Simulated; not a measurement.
# MnZnAgF3: two electronic states of one cell

An SCF can end in more than one state. Here MnZnAgF3, a known cell with an atom removed, added or exchanged, is run from each state found earlier: which lies lowest, and what else changes?

Method: DFT, PBE, with U_eff = 6.14 eV on Mn d, plane waves, PAW.

## 1. The system as given

Cell: a = 4.107 Å, b = 4.150 Å, c = 4.073 Å, α = 90.46°, β = 89.86°, γ = 91.73°. First neighbours, in Å: Zn1: 6 F at 2.00 to 2.09, 1 Mn at 2.07; Ag2: 2 Mn at 2.22 to 2.24; F3: 2 Zn at 2.00 to 2.07; F4: 1 Mn at 1.54, 2 Zn at 2.05 to 2.06; F5: 1 Mn at 1.49, 2 Zn at 2.06 to 2.09; Mn6: 2 F at 1.49 to 1.54.

Its coordinates follow in the input file.

The states: A, no atom with a moment over 0.3 μB (no spin polarisation); B, Mn6 up (collinear spin). Each run reads its own saved solution as saved_state.

## 2. Run from state A

The input, input.yaml:

```yaml
crystal:
  lattice:
    - [4.106767, -0.062224, 0.004778]
    - [-0.062224, 4.15, -0.016338]
    - [0.004778, -0.016338, 4.072743]
  atoms:
    - { symbol: Zn, position: [0.491807, 0.500594, 0.499637] }
    - { symbol: Ag, position: [0.994983, 0.999251, 0.000895] }
    - { symbol: F, position: [0.505207, 0.500899, 0.008213] }
    - { symbol: F, position: [0.991926, 0.491832, 0.503237] }
    - { symbol: F, position: [0.502881, 0.997364, 0.505026] }
    - { symbol: Mn, position: [0.837798, 0.148263, 0.504926] }
kpoints:
  mp_grid: { grid: [5, 4, 5], shift: [0.5, 0.0, 0.5] }
magnetization:
  spin_polarized: false
scf:
  occupations: { method: fermi_dirac }
  lower_state_search: "off"
  max_iter: 200
hamiltonian:
  pseudopotentials: { kind: paw }
  xc: pbe
  hubbard:
    projectors: all-electron-ortho-atomic
    sites: [{ species: Mn, l: d, u_eff: 6.14 }]
basis:
  ecutwfc: 420
  fft_grid_basis: typed
output:
  forces: true
  stress: true
  eigenvalues: true
  populations: true
  elf: true
  write_potential: true
  volumetric_format: npy
  dos:
    e_range: [-12, 8]
    de: 0.05
    projected: { site_lists: { Ag: [Ag], F: [F], Mn: [Mn], Zn: [Zn] } }
checkpoint:
  read: saved_state
```

Standard output, shortened:

```text
Warning: checkpoint.read: basis.xc_grid differs: saved 1, current 2 (points along each axis for each point of the dense box; where the key is left out runs that use forces, runs that use the stress, dielectric runs by a finite field, finite-displacement phonons, runs of [...]
Warning: RAYON_NUM_THREADS=1 ignored (pool sized by the plan → 1); use --threads N
Zn: projections on atomic orbitals take those of the free atom [Ar] 3d10 4s2, of charge +0.00 (hamiltonian.pseudopotentials.projection_atoms); the dataset's partial waves leave at most 6.8e-7 of an orbital's norm unspanned inside its sphere
Ag: projections on atomic orbitals take those of the free atom [Ar 3d10] 4s2 4p6 4d10 5s1, of charge +0.00 (hamiltonian.pseudopotentials.projection_atoms); the dataset's partial waves leave at most 1.2e-5 of an orbital's norm unspanned inside its sphere
F: projections on atomic orbitals take those of the free atom [He] 2s2 2p5, of charge +0.00 (hamiltonian.pseudopotentials.projection_atoms); the dataset's partial waves leave at most 1.6e-8 of an orbital's norm unspanned inside its sphere
Mn: projections on atomic orbitals take those of the free atom [Ne] 3s2 3p6 3d5 4s2, of charge +0.00 (hamiltonian.pseudopotentials.projection_atoms); the dataset's partial waves leave at most 9.0e-7 of an orbital's norm unspanned inside its sphere
[...]
Pseudopotentials: kind: paw
Pseudopotential: Zn, paw, valence charge 12, recommended cutoff 420 eV (normal), Zn.paw
Pseudopotential: Ag, paw, valence charge 19, recommended cutoff 420 eV (normal), Ag.paw
[...]
Basis set: ecut = 420 eV, 1361 PW (Γ), exchange–correlation on 60×60×60 points (8 copies of the dense FFT grid, shifted against one another)
Bands: 41, of which v1, the nominal top of the filled ones, is band 34 counted from 1 (33 counted from 0)
Symmetry: 1 space group operations
Space group: P1 (ITA 1), of the structure as read, at distance tolerance 4.1e-5 Å
k-points: 51 of 100 (time reversal used)
[...]
SCF iter   1: F=—  HF=-17218.254870 eV  |F-HF|=—  |Δ(HF+E_count)|=         —  Δρ=2.82e-2  dr2=3.81e-2  ethr=5.73e-5  ⟨swp⟩=1.7  Hψ=10324  notcnv=0
[...]
SCF iter  14: F=-17218.838578 eV  HF=-17218.838578 eV  |F-HF|=3.82e-8  |Δ(HF+E_count)|=   7.62e-8  Δρ=1.63e-5  dr2=4.73e-8  ethr=1.49e-10  ⟨swp⟩=7.5  Hψ=12858  notcnv=0
[...]
SCF converged after 14 iterations
Free energy (F): -17218.838578 eV
[...]
E sigma→0 (E₀):  -17218.794917 eV
Entropy (-TS):   -0.087324 eV (-14.554 meV/atom)
Fermi energy:    12.564248 eV
[...]
--- Forces (eV/Å), atoms counted from 1 ---
  atom   1  Zn    -3.49805628     3.46468031     0.08615438
  atom   2  Ag     2.03271650    -1.93278383     0.29915674
  atom   3  F     -0.43012937     0.37277469    -0.23726504
  atom   4  F      6.73457889    12.07331089    -0.15138812
  atom   5  F    -15.19420161    -8.11580593     0.18091373
  atom   6  Mn    10.35532609    -5.86195699    -0.17759571
[...]
--- Stress (GPa, compression-positive) ---
       89.959619      27.867301      -0.333478
       27.867261      84.613556      -1.619773
       -0.333682      -1.619892      34.665964
  P = ⅓ Tr σ = 69.7464 GPa (697.464 kbar)
--- Band table (eV; the first three rows and the last of 51) ---
[...]
Occupation matrices written to <dir>
--- Löwdin populations: 6 sites ---
  site symbol       q [e]
     0     Zn     10.5107
     1     Ag     18.7157
     2      F      7.7145
     3      F      7.4628
     4      F      7.4186
     5     Mn     14.8703
  spilling = 0.004588 (of n_electrons = 67.000000)
```

Run time: 27 s. Hardware: 1 thread of an Arm CPU, shared host; peak memory 0.47 GiB.

## 3. State A: levels and charges

States per cell by energy window, from dos.tsv and pdos.tsv (tetrahedra; eV from the Fermi level):

```csv
from,to,total,Ag s,Ag d,F p,Mn d,Zn d
-8.0,-7.0,7.10,0.01,0.05,1.69,0.16,5.09
-7.0,-6.0,2.04,0.01,0.06,0.89,0.04,0.97
-6.0,-5.0,7.76,0.12,2.79,3.52,0.47,0.65
-5.0,-4.0,6.68,0.01,5.46,0.79,0.14,0.21
-4.0,-3.0,0.84,0.00,0.65,0.17,0.01,0.00
-3.0,-2.0,1.21,0.10,0.07,0.11,0.75,0.02
-2.0,-1.0,3.96,0.43,0.45,0.44,2.14,0.08
-1.0,0.0,1.77,0.10,0.12,0.28,1.14,0.01
0.0,1.0,1.00,0.21,0.05,0.11,0.49,0.00
1.0,2.0,1.38,0.23,0.04,0.13,0.31,0.00
2.0,3.0,1.87,0.18,0.03,0.18,0.84,0.00
3.0,4.0,2.55,0.26,0.04,0.25,1.08,0.00
4.0,5.0,1.10,0.06,0.01,0.06,0.18,0.00
```

Gathered by element (positive charge: electrons given up): Löwdin charges also hold the electrons that the projection spills.

```csv
element,atoms,Löwdin charge (e)
Zn,1,+1.49
Ag,1,+0.28
F,3,-0.71 to -0.42
Mn,1,+0.13
```

Löwdin charges rest on a small set of atomic orbitals that misses 0.5 % of the electrons, so they need not add up to the cell's charge and can differ from Bader's even in sign.

Eigenvalues of the corrected shells' occupation matrices:

```csv
atom,shell,spin,eigenvalues
Mn6,d,each,0.14 0.28 0.76 0.90 0.94
```

## 4. State B: the run

Changes to input.yaml since step 2:

```diff
@@ -15,3 +15,3 @@
 magnetization:
-  spin_polarized: false
+  spin_polarized: true
 scf:
```

Standard output, shortened:

```text
Warning: checkpoint.read: basis.xc_grid differs: saved 1, current 2 (points along each axis for each point of the dense box; where the key is left out runs that use forces, runs that use the stress, dielectric runs by a finite field, finite-displacement phonons, runs of [...]
Warning: RAYON_NUM_THREADS=1 ignored (pool sized by the plan → 1); use --threads N
Zn: projections on atomic orbitals take those of the free atom [Ar] 3d10 4s2, of charge +0.00 (hamiltonian.pseudopotentials.projection_atoms); the dataset's partial waves leave at most 6.8e-7 of an orbital's norm unspanned inside its sphere
Ag: projections on atomic orbitals take those of the free atom [Ar 3d10] 4s2 4p6 4d10 5s1, of charge +0.00 (hamiltonian.pseudopotentials.projection_atoms); the dataset's partial waves leave at most 1.2e-5 of an orbital's norm unspanned inside its sphere
[...]
Free energy (F): -17220.981235 eV
[...]
E sigma→0 (E₀):  -17220.975621 eV
Entropy (-TS):   -0.011228 eV (-1.871 meV/atom)
Fermi energy:    12.963454 eV
[...]
--- Forces (eV/Å), atoms counted from 1 ---
  atom   1  Zn    -3.72954860     3.70950457     0.08250672
  atom   2  Ag     2.50019725    -2.42130668     0.26489222
  atom   3  F     -0.45611458     0.39171423    -0.25560300
  atom   4  F      8.30682726    12.78381974    -0.05577460
  atom   5  F    -16.10560216    -9.86941213     0.05805215
  atom   6  Mn     9.48415853    -4.59427563    -0.09397830
[...]
--- Stress (GPa, compression-positive) ---
       97.176050      33.072033       0.428309
       33.072053      91.268585      -1.049235
        0.428597      -1.049533      40.032519
  P = ⅓ Tr σ = 76.1591 GPa (761.591 kbar)
--- Band table (eV; the first three rows and the last of 102) ---
[...]
Occupation matrices written to <dir>
--- Löwdin populations: 6 sites ---
  site symbol       q [e]    m [muB]
     0     Zn     10.5145    -0.0080
     1     Ag     18.8074    -0.1521
     2      F      7.7203    -0.0076
     3      F      7.5082     0.0700
     4      F      7.4695     0.0815
     5     Mn     14.6734     3.0178
  spilling = 0.004578 (of n_electrons = 67.000000)
```

Run time: 50 s. Hardware: 1 thread of an Arm CPU, shared host; peak memory 0.55 GiB.

## 5. State B: levels and charges

Counts of states in windows (eV from the Fermi level; tetrahedra), total and projected:

```csv
from,to,total,up,down,Ag s,Ag d,F p,Mn d,Zn d
-8.0,-7.0,4.05,1.75,2.30,0.01,0.05,1.19,0.09,2.64
-7.0,-6.0,4.60,2.82,1.78,0.08,1.01,2.02,0.52,0.81
-6.0,-5.0,6.88,3.29,3.59,0.06,3.10,2.71,0.37,0.52
-5.0,-4.0,5.43,2.43,2.99,0.02,4.43,0.57,0.32,0.06
-4.0,-3.0,1.59,1.57,0.01,0.03,0.45,0.24,0.78,0.02
-3.0,-2.0,2.67,2.26,0.41,0.16,0.43,0.49,1.29,0.04
-2.0,-1.0,2.06,0.81,1.26,0.29,0.19,0.31,0.86,0.04
-1.0,0.0,0.33,0.01,0.32,0.21,0.02,0.03,0.05,0.00
0.0,1.0,0.81,0.62,0.19,0.29,0.02,0.09,0.14,0.00
1.0,2.0,1.19,0.38,0.81,0.30,0.03,0.11,0.26,0.00
2.0,3.0,1.56,0.86,0.70,0.14,0.01,0.14,0.38,0.00
3.0,4.0,1.88,0.37,1.51,0.04,0.01,0.13,0.80,0.00
4.0,5.0,2.96,0.94,2.01,0.09,0.04,0.19,1.29,0.00
```

Gathered by element (positive charge: electrons given up): Löwdin charges also hold the electrons that the projection spills.

```csv
element,atoms,Löwdin charge (e),"sphere moment, size (μB)"
Zn,1,+1.49,0.00
Ag,1,+0.19,0.05
F,3,-0.72 to -0.47,0.01 to 0.03
Mn,1,+0.33,2.01
```

The Löwdin projection spills 0.5 % of the electrons and depends on the orbitals chosen; where it disagrees with Bader's partition, neither is an observable.

Eigenvalues of the corrected shells' occupation matrices:

```csv
atom,shell,spin,eigenvalues
Mn6,d,up,0.51 0.96 0.97 0.97 0.99
Mn6,d,down,0.06 0.09 0.12 0.28 0.88
```

The main site moments: Mn6 up.

## 6. Comparison

```csv
state,free energy (meV/atom),largest site moment (μB),size of the net moment (μB/cell),gap (eV),pressure (GPa),largest force (eV/Å),SCF cycles
A,357.1,–,–,metal,69.7,17.23,14
B,0.0,2.01,3.05,semimetal,76.2,18.89,10
```

What this shows: State B wins by 357.1 meV per atom over A. They differ in kind: A is a metal, B is a semimetal. The atoms are far from rest (forces to 18.9 eV/Å), so order and character hold for this geometry alone. At the same volume their pressures differ by 6.4 GPa, the state with the larger moments having the higher pressure, so it wants the larger volume. Not all runs allow spin: where it is off, the gap in energy is mostly the cost of forbidding moments, not two ends of one search.

Limits of this run: an odd count of electrons without spin polarisation forces a partly filled band; the k mesh is coarse for a cell without a gap; atoms or cell far from equilibrium.
